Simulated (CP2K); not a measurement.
# CHBClF2N (SMILES [H]/N=C(\F)B(F)Cl) at IPEA1-xTB

What is the vertical ionisation energy of CHBClF2N at IPEA1-xTB? 

Program for the calculation: CP2K 2026.2.

4 further runs of the same task are left out: 1 that didn't finish, 3 set aside as unsound or not needed.

### Step 1. The system as given

CHBClF2N: 7 atoms, total charge 0, spin state singlet. SMILES: `[H]/N=C(\F)B(F)Cl`. The coordinates come from a GFN2-xTB relaxation. This is one conformer, not always the lowest.

Bond lengths: N1–C2 1.241 Å, C2–F3 1.376 Å, C2–B4 1.592 Å, B4–F5 1.316 Å, B4–Cl6 1.693 Å, N1–H7 1.017 Å. Angles: N1–C2–F3 120.9°, N1–C2–B4 124.0°, F3–C2–B4 115.2°, C2–B4–F5 118.1°, C2–B4–Cl6 123.0°, F5–B4–Cl6 118.8°, C2–N1–H7 117.2°.

### Step 2. Energy and forces at IPEA1-xTB

File run.inp:

```
&global
   project run
   run_type ENERGY_FORCE
   print_level MEDIUM
&end global

&force_eval
   method Quickstep
   &dft
      charge 0
      multiplicity 1
      &qs
         method XTB
         eps_default 1.0E-10
         &xtb
            gfn_type TBLITE
            &tblite
               method IPEA1
            &end tblite
            check_atomic_charges F
         &end xtb
      &end qs
      &poisson
         periodic NONE
         poisson_solver ANALYTIC
      &end poisson
      ! self-consistent field
      &scf
         scf_guess ATOMIC
         eps_scf 1.0E-06
         max_scf 150
         added_mos 4
         &diagonalization
            algorithm STANDARD
         &end diagonalization
         &mixing
            method DIRECT_P_MIXING
            alpha 0.4
         &end mixing
         &smear ON
            method FERMI_DIRAC
            electronic_temperature [K] 300
         &end smear
      &end scf
      &print
         &moments
            periodic F
            reference COM
            max_moment 1
         &end moments
         &mo ON
            energies T
            occupation_numbers T
            ndigits 6
            &each
               qs_scf 0
            &end each
            add_last NUMERIC
         &end mo
         &hirshfeld OFF
         &end hirshfeld
      &end print
   &end dft
   ! structure
   &subsys
      &cell
         abc [angstrom] 10.6 12.3 9.2
         periodic NONE
      &end cell
      &coord
         N      0.856710    -1.238610     0.192110
         C     -0.097240    -0.445440     0.152200
         F     -1.361200    -0.842690     0.523080
         B      0.024740     1.069300    -0.320790
         F      1.205700     1.507120    -0.703650
         Cl    -1.290500     2.134470    -0.354200
         H      0.661780    -2.184150     0.511250
      &end coord
      &topology
         &center_coordinates
         &end center_coordinates
      &end topology
   &end subsys
   ! extra output
   &print
      &forces ON
      &end forces
   &end print
&end force_eval
```

Command:

```console
$ OMP_NUM_THREADS=1 cp2k.psmp -i run.inp > run.out 2>&1
```

Log:

```text
CP2K| version string:                                       CP2K version 2026.2
[...]
 GLOBAL| Method name                                                        CP2K
[...]
 GLOBAL| Run type                                                   ENERGY_FORCE
[...]
                             - Atoms:                                          7
[...]
                             - Spherical basis functions:                     36
[...]
 Number of electrons:                                                         34
[...]
  *** SCF run converged in    16 steps ***
[...]
  Fermi energy:                                                -0.35284418022375
[...]
 TB_DIPOLE| Moment [Debye]          0.06249461      -0.34692646       0.09856510
 TB_DIPOLE| Derivative [a.u.]       0.00000000       0.00000000       0.00000000
[...]
 ENERGY| Total FORCE_EVAL ( QS ) energy [hartree]            -23.601944445696841
 FORCES| Atomic forces [hartree/bohr]
 FORCES|   Atom     x               y               z               |f|
 FORCES|      1  5.71351069E-03 -6.17817700E-03  8.75703352E-04   8.46055151E-03
 FORCES|      2 -6.53015422E-03  2.57379336E-02 -6.66572881E-03   2.73772914E-02
 FORCES|      3  2.68093971E-03 -2.76260958E-03  4.70668349E-04   3.87826999E-03
 FORCES|      4 -6.60910632E-03 -4.58468826E-03  2.73752667E-03   8.49668788E-03
 FORCES|      5 -6.09242112E-03  2.86887107E-04  1.29743559E-03   6.23564258E-03
 FORCES|      6  1.07605360E-02 -6.24844569E-03 -4.61624160E-04   1.24517190E-02
 FORCES|      7  7.66952622E-05 -6.25090021E-03  1.74601900E-03   6.49062539E-03
 FORCES| Sum    -3.34720316E-16  9.28077060E-17 -5.94142791E-17
 FORCES| Total atomic force                                       3.52393270E-16
[...]
```

It took 0.49 s on 1 thread of Arm Neoverse N1, shared host; peak memory 0.14 GiB.

### Step 3. The doublet cation, same level

File qs.inp:

```
&FORCE_EVAL
  METHOD QS
  &DFT
    CHARGE 1
    MULTIPLICITY 2
    UKS T
    # Quickstep
    &QS
      METHOD XTB
      EPS_DEFAULT 1.0E-10
      &XTB
        GFN_TYPE TBLITE
        &TBLITE
          METHOD IPEA1
        &END
        CHECK_ATOMIC_CHARGES F
      &END
    &END
    # cluster boundary conditions
    &POISSON
      PERIODIC NONE
      POISSON_SOLVER ANALYTIC
    &END
    &SCF
      SCF_GUESS ATOMIC
      EPS_SCF 1.0E-06
      MAX_SCF 150
      ADDED_MOS 2
      &DIAGONALIZATION
        ALGORITHM STANDARD
      &END
      &MIXING
        METHOD DIRECT_P_MIXING
        ALPHA 0.4
      &END
    &END
    # extra output
    &PRINT
      &MOMENTS
        PERIODIC F
        REFERENCE COM
        MAX_MOMENT 1
      &END
      &MO ON
        ENERGIES T
        OCCUPATION_NUMBERS T
        NDIGITS 6
        &EACH
          QS_SCF 0
        &END
        ADD_LAST NUMERIC
      &END
      &HIRSHFELD OFF
      &END
    &END
  &END
  &SUBSYS
    # box in angstrom
    &CELL
      ABC 10.6 12.3 9.2
      PERIODIC NONE
    &END
    &COORD
      N      0.856710    -1.238610     0.192110
      C     -0.097240    -0.445440     0.152200
      F     -1.361200    -0.842690     0.523080
      B      0.024740     1.069300    -0.320790
      F      1.205700     1.507120    -0.703650
      Cl    -1.290500     2.134470    -0.354200
      H      0.661780    -2.184150     0.511250
    &END
    &TOPOLOGY
      &CENTER_COORDINATES
      &END
    &END
  &END
  # extra output
  &PRINT
    &FORCES ON
    &END
  &END
&END

&GLOBAL
  PROJECT qs
  RUN_TYPE ENERGY_FORCE
  PRINT_LEVEL MEDIUM
&END
```

Command:

```console
$ OMP_NUM_THREADS=1 cp2k.psmp qs.inp > qs.out
```

Log:

```text
CP2K| version string:                                       CP2K version 2026.2
[...]
 GLOBAL| Method name                                                        CP2K
[...]
 GLOBAL| Run type                                                   ENERGY_FORCE
[...]
                             - Atoms:                                          7
[...]
                             - Spherical basis functions:                     36
[...]
 Number of electrons:                                                         17
[...]
  *** SCF run converged in    24 steps ***
[...]
  Fermi energy:                                                -0.70393674246737
[...]
 TB_DIPOLE| Moment [Debye]          0.67789966      -2.72801250       0.68107911
 TB_DIPOLE| Derivative [a.u.]       0.00000000       0.00000000       0.00000000
[...]
 ENERGY| Total FORCE_EVAL ( QS ) energy [hartree]            -23.007791203662325
 FORCES| Atomic forces [hartree/bohr]
 FORCES|   Atom     x               y               z               |f|
 FORCES|      1 -4.07562350E-02  1.51017862E-02  3.91891539E-03   4.36404919E-02
 FORCES|      2 -1.86743471E-02 -2.54098212E-02  1.09531944E-02   3.33820718E-02
 FORCES|      3  3.55723121E-02  1.53637419E-02 -1.15635503E-02   4.04369836E-02
 FORCES|      4  1.76897588E-02  3.05867036E-02 -1.27949292E-02   3.75790396E-02
 FORCES|      5 -2.23084417E-02 -1.22943723E-02  8.46398848E-03   2.68413350E-02
 FORCES|      6  9.00508540E-03 -1.32312031E-02  1.98454552E-03   1.61274523E-02
 FORCES|      7  1.94718675E-02 -1.01168352E-02 -9.62164311E-04   2.19642833E-02
 FORCES| Sum    -7.84095011E-16 -2.58473798E-16  1.70219741E-17
 FORCES| Total atomic force                                       8.25774448E-16
[...]
```

Run time: 0.54 s. Hardware: 1 thread of Arm Neoverse N1, shared host; peak memory 0.14 GiB.

### Step 4. Results

Level: IPEA1-xTB.

```
                                                   quantity         value
                             singlet CHBClF2N: total energy  -23.60194 Eh
singlet CHBClF2N: dipole moment (from atomic charges alone)        0.37 D
                              singlet CHBClF2N: HOMO energy     -13.29 eV
                              singlet CHBClF2N: LUMO energy      -8.72 eV
                            singlet CHBClF2N: HOMO–LUMO gap       4.57 eV
                 singlet CHBClF2N: largest force on an atom    1.408 eV/Å
                               doublet cation: total energy  -23.00779 Eh
         doublet cation: HOMO energy (highest over α and β)     -19.32 eV
          doublet cation: LUMO energy (lowest over α and β)     -18.99 eV
                   doublet cation: largest force on an atom    2.244 eV/Å
         vertical ionisation energy (to the doublet cation)     16.168 eV
```

What this shows: The vertical ionisation energy comes to 16.17 eV (1560 kJ/mol). The largest force (singlet CHBClF2N) is 1.41 eV/Å: the shape isn't a stationary point for this species at this level. xTB total energies overstate such differences by several eV unless an empirical shift is taken off; none is applied here. The dipole (singlet CHBClF2N) comes from point charges on the atoms alone, without atomic dipoles, so it is partial.
